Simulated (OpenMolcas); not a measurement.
**C3H9BO3 (trimethyl borate): a chain of runs**

Aim: a single-point energy (HF/ANO-RCC-VDZP), then the vertical excitations (CASSCF(6,6)/ANO-RCC-VDZP), then the vertical excitations (CASPT2(6,6)/ANO-RCC-VDZP) of C3H9BO3 (trimethyl borate). 

Program for the calculation: OpenMolcas 26.06.

## 1. The system as given

C3H9BO3: 16 atoms, total charge 0, spin state singlet. As SMILES, `COB(OC)OC`. The coordinates come from a GFN2-xTB relaxation.

Bond lengths: C1–O2 1.412 Å, O2–B3 1.362 Å, B3–O4 1.363 Å, O4–C5 1.411 Å, B3–O6 1.365 Å, O6–C7 1.411 Å, C1–H8 1.093 Å, C1–H9 1.090 Å, C1–H10 1.091 Å, C5–H11 1.093 Å, C5–H12 1.091 Å, C5–H13 1.090 Å, C7–H14 1.090 Å, C7–H15 1.093 Å, C7–H16 1.091 Å. Some angles: C1–O2–B3 122.2°, O2–B3–O4 120.2°, O2–B3–O6 119.6°, O4–B3–O6 120.1°, B3–O4–C5 122.1°, B3–O6–C7 121.3°, O2–C1–H8 109.3°, O2–C1–H9 111.1°, O2–C1–H10 107.7°, O4–C5–H11 109.5°.

## 2. The energy at HF/ANO-RCC-VDZP (DKH2, RICD fitting) (run 1)

step1.input

```
* C3H9BO3 Hartree-Fock
&gateway
coord
16
angstrom
C        1.346480      -1.977790      -0.372570
O        0.631180      -1.100660       0.470940
B       -0.007690       0.004620      -0.004280
O        0.055250       0.316530      -1.329610
C       -0.589630       1.451540      -1.865020
O       -0.701590       0.805860       0.856260
C       -0.753830       0.526330       2.238040
H        0.729200      -2.852630      -0.591490
H        1.619050      -1.487850      -1.307530
H        2.244390      -2.292270       0.161990
H       -1.567670       1.163870      -2.258700
H        0.032270       1.829440      -2.678170
H       -0.723680       2.222060      -1.105390
H       -1.563090       1.126220       2.654990
H        0.191020       0.798720       2.715230
H       -0.941660      -0.534000       2.415310
basis
ANO-RCC-VDZP
group
NoSym
ricd
&seward
&scf
prorbitals
0
```

Command:

```sh
export MOLCAS_MEM=1860
pymolcas step1.input > step1.log
```

Standard output:

```text
--- Start Module: gateway ---
[...]
--- Stop Module: gateway /rc=_RC_ALL_IS_WELL_ ---
[...]
--- Start Module: seward ---
[...]
      Basis functions          143
--- Stop Module: seward /rc=_RC_ALL_IS_WELL_ ---
[...]
--- Start Module: scf ---
[...]
       Convergence after  10 Iterations
[...]
::    Total SCF energy                               -368.5948395627
[...]
      Total spin, S                                     0.0000000000
[...]
      Total electronic charge=   56.000000
      Total            charge=   -0.000000
[...]
      Dipole Moment (debye):
      Origin of the operator (angstrom)=   -0.0026    0.0036   -0.0007
                   X=  2.4622E-02               Y= -1.3204E-02               Z= -3.0927E-02           Total=  4.1678E-02
      Quadrupole Moment (debye*angstrom):
[...]
--- Stop Module: scf /rc=_RC_ALL_IS_WELL_ ---
[...]
```

It took 18 s on 1 thread of Arm Neoverse V1, shared host; peak memory 0.1 GiB.

## 3. The excited states at CASSCF(6,6)/ANO-RCC-VDZP (DKH2, RICD fitting, 3 states averaged) (run 2)

step2.input

```
>>> EXPORT MOLCAS_PRINT=2
&GATEWAY
Coord
16
angstrom
C        1.346480      -1.977790      -0.372570
O        0.631180      -1.100660       0.470940
B       -0.007690       0.004620      -0.004280
O        0.055250       0.316530      -1.329610
C       -0.589630       1.451540      -1.865020
O       -0.701590       0.805860       0.856260
C       -0.753830       0.526330       2.238040
H        0.729200      -2.852630      -0.591490
H        1.619050      -1.487850      -1.307530
H        2.244390      -2.292270       0.161990
H       -1.567670       1.163870      -2.258700
H        0.032270       1.829440      -2.678170
H       -0.723680       2.222060      -1.105390
H       -1.563090       1.126220       2.654990
H        0.191020       0.798720       2.715230
H       -0.941660      -0.534000       2.415310
Basis
ANO-RCC-VDZP
Group
NoSym
RICD
&SEWARD
&RASSCF
FileOrb
$CurrDir/step1.ScfOrb
Spin
1
Nactel
6 0 0
Inactive
25
Ras2
6
CIRoot
3 3 1
OrbListing
Nothing
OrbAppear
Compact
```

Command:

```sh
export MOLCAS_MEM=1860
pymolcas step2.input > step2.log
```

Standard output:

```text
--- Start Module: gateway ---
[...]
--- Stop Module: gateway /rc=_RC_ALL_IS_WELL_ ---
[...]
--- Start Module: seward ---
[...]
      Basis functions          143
--- Stop Module: seward /rc=_RC_ALL_IS_WELL_ ---
[...]
--- Start Module: rasscf ---
[...]
      Number of active orbitals                  6
[...]
      Spin quantum number                      0.0
[...]
      Active orbitals                            6
[...]
      Number of CSFs                           175
[...]
      Number of root(s) required                 3
[...]
      Convergence after114 iterations
[...]
      printout of CI-coefficients larger than  0.05 for root  1
      energy=    -368.592033
      conf/sym  111111     Coeff  Weight
             1  222000  -0.99385 0.98774
            16  220002   0.05647 0.00319
[...]
      Natural orbitals and occupation numbers for root  1
      sym 1:   1.999922   1.999834   1.981394   0.000077   0.000019   0.018753
      Natural orbitals and occupation numbers for root  2
      sym 1:   1.991062   1.912300   1.072917   0.922845   0.077182   0.023694
      Natural orbitals and occupation numbers for root  3
      sym 1:   1.993921   1.733460   1.244655   0.246999   0.752954   0.028011
      ************************************************************************************************************************
      *                                                    Final results                                                     *
[...]
::    RASSCF root number  1 Total energy:   -368.59203297
::    RASSCF root number  2 Total energy:   -368.29135454
::    RASSCF root number  3 Total energy:   -368.27116211
[...]
      Total electronic charge=   56.000000
      Total            charge=   -0.000000
[...]
      Dipole Moment (debye):
      Origin of the operator (angstrom)=   -0.0026    0.0036   -0.0007
                   X=  1.4582E+00               Y= -2.4017E+00               Z=  3.9702E+00           Total=  4.8639E+00
      Quadrupole Moment (debye*angstrom):
[...]
--- Stop Module: rasscf /rc=_RC_ALL_IS_WELL_ ---
[...]
```

It took 2.2 min on 1 thread of Arm Neoverse V1, shared host; peak memory 0.1 GiB.

The roots found:

| excited state | energy (eV) |
| --- | --- |
| 1 | 8.182 |
| 2 | 8.731 |

## 4. The excited states at CASPT2(6,6)/ANO-RCC-VDZP (DKH2, RICD fitting, ipea shift 0.25 Eh, pt2 variant MS, 3 states averaged) (run 3)

step3.inp

```
>>> EXPORT MOLCAS_PRINT=2

&GATEWAY
  Coord
  16
  angstrom
  C        1.346480      -1.977790      -0.372570
  O        0.631180      -1.100660       0.470940
  B       -0.007690       0.004620      -0.004280
  O        0.055250       0.316530      -1.329610
  C       -0.589630       1.451540      -1.865020
  O       -0.701590       0.805860       0.856260
  C       -0.753830       0.526330       2.238040
  H        0.729200      -2.852630      -0.591490
  H        1.619050      -1.487850      -1.307530
  H        2.244390      -2.292270       0.161990
  H       -1.567670       1.163870      -2.258700
  H        0.032270       1.829440      -2.678170
  H       -0.723680       2.222060      -1.105390
  H       -1.563090       1.126220       2.654990
  H        0.191020       0.798720       2.715230
  H       -0.941660      -0.534000       2.415310
  Basis = ANO-RCC-VDZP
  Group = NoSym
  RICD

&SEWARD

&RASSCF
  FileOrb = $CurrDir/step2.RasOrb
  Spin = 1
  Nactel = 6 0 0
  Inactive = 25
  Ras2 = 6
  CIRoot = 3 3 1
  OrbListing = Nothing
  OrbAppear = Compact

&CASPT2
  Multistate = all
  Imaginary = 0.2

&RASSI
  NrOfJobIphs = 1 all
  IphNames
  JOBMIX
  EJob
```

Command:

```sh
export MOLCAS_MEM=1860
pymolcas step3.inp > step3.log
```

Standard output, shortened:

```text
--- Start Module: gateway ---
[...]
      Basis functions          143
[...]
      Number of active orbitals                  6
[...]
      Spin quantum number                      0.0
[...]
      Active orbitals                            6
[...]
      Number of CSFs                           175
[...]
      Number of root(s) required                 3
[...]
      Convergence after  4 iterations
[...]
      printout of CI-coefficients larger than  0.05 for root  1
      energy=    -368.592035
      conf/sym  111111     Coeff  Weight
             1  222000  -0.99385 0.98774
            16  220002   0.05647 0.00319
[...]
      Natural orbitals and occupation numbers for root  1
      sym 1:   1.999922   1.999834   1.981395   0.000077   0.000019   0.018753
      Natural orbitals and occupation numbers for root  2
      sym 1:   1.991062   1.912307   1.072913   0.922849   0.077177   0.023692
      Natural orbitals and occupation numbers for root  3
      sym 1:   1.993922   1.733474   1.244643   0.246985   0.752968   0.028009
      ************************************************************************************************************************
      *                                                    Final results                                                     *
[...]
::    RASSCF root number  1 Total energy:   -368.59203533
::    RASSCF root number  2 Total energy:   -368.29135391
[...]
      Total electronic charge=   56.000000
      Total            charge=   -0.000000
[...]
      Dipole Moment (debye):
      Origin of the operator (angstrom)=   -0.0026    0.0036   -0.0007
                   X=  1.4584E+00               Y= -2.4016E+00               Z=  3.9702E+00           Total=  4.8638E+00
      Quadrupole Moment (debye*angstrom):
[...]
::    MS-CASPT2 Root  3     Total energy:   -369.37705513
[...]
::    RASSI State    1     Total energy:    -369.67963411855067
::    RASSI State    2     Total energy:    -369.39692628519231
::    RASSI State    3     Total energy:    -369.37705512620369
[...]
  SPIN-FREE ENERGIES:
  (Shifted by EMIN (a.u.) =       -369.6796341186)
 SF State       Relative EMIN(au)   Rel lowest level(eV)    D:o, cm**(-1)
     1             0.0000000000        0.0000000000              0.0000
     2             0.2827078334        7.6928720483          62047.1975
     3             0.3025789923        8.2335938307          66408.4128
[...]
--- Stop Module: rassi /rc=_RC_ALL_IS_WELL_ ---
[...]
```

It took 50 s on 1 thread of Arm Neoverse V1, shared host; peak memory 0.24 GiB.

The roots found:

| excited state | energy (eV) | strength |
| --- | --- | --- |
| 1 | 7.693 | 0.0041 |
| 2 | 8.234 | 0.0086 |

## 5. Results

| quantity | value |
| --- | --- |
| run 1, HF/ANO-RCC-VDZP: total energy | -368.59484 Eh |
| run 1, HF/ANO-RCC-VDZP: dipole moment | 0.04 D |
| run 1, HF/ANO-RCC-VDZP: HOMO energy | -12.07 eV |
| run 1, HF/ANO-RCC-VDZP: LUMO energy | 2.33 eV |
| run 1, HF/ANO-RCC-VDZP: HOMO–LUMO gap | 14.40 eV |
| run 2, CASSCF(6,6)/ANO-RCC-VDZP: energy of the lowest of 3 roots | -368.59203 Eh |
| run 2, CASSCF(6,6)/ANO-RCC-VDZP: dipole moment (CASSCF density) | 0.15 D |
| run 2, CASSCF(6,6)/ANO-RCC-VDZP: lowest excitation energy within this active space | 8.18 eV |
| run 3, CASPT2(6,6)/ANO-RCC-VDZP: energy of the lowest of 3 roots | -369.67963 Eh |
| run 3, CASPT2(6,6)/ANO-RCC-VDZP: dipole moment (CASSCF density) | 0.15 D |
| run 3, CASPT2(6,6)/ANO-RCC-VDZP: lowest excitation energy within this active space | 7.69 eV |

What this shows: Mulliken charges (run 1, HF/ANO-RCC-VDZP) run from -0.52 on O6 to +0.70 on B3. The orbitals (run 2, CASSCF(6,6)/ANO-RCC-VDZP) are averaged over several states, so each root lies above its own optimum (it can stand above Hartree-Fock), and forces and dipoles share that bias. The basis has no diffuse functions, so Rydberg states are missing or pushed up, and the true lowest state may lie lower. The orbitals (run 3, CASPT2(6,6)/ANO-RCC-VDZP) are averaged over several states, so each root lies above its own optimum (it can stand above Hartree-Fock), and forces and dipoles share that bias.
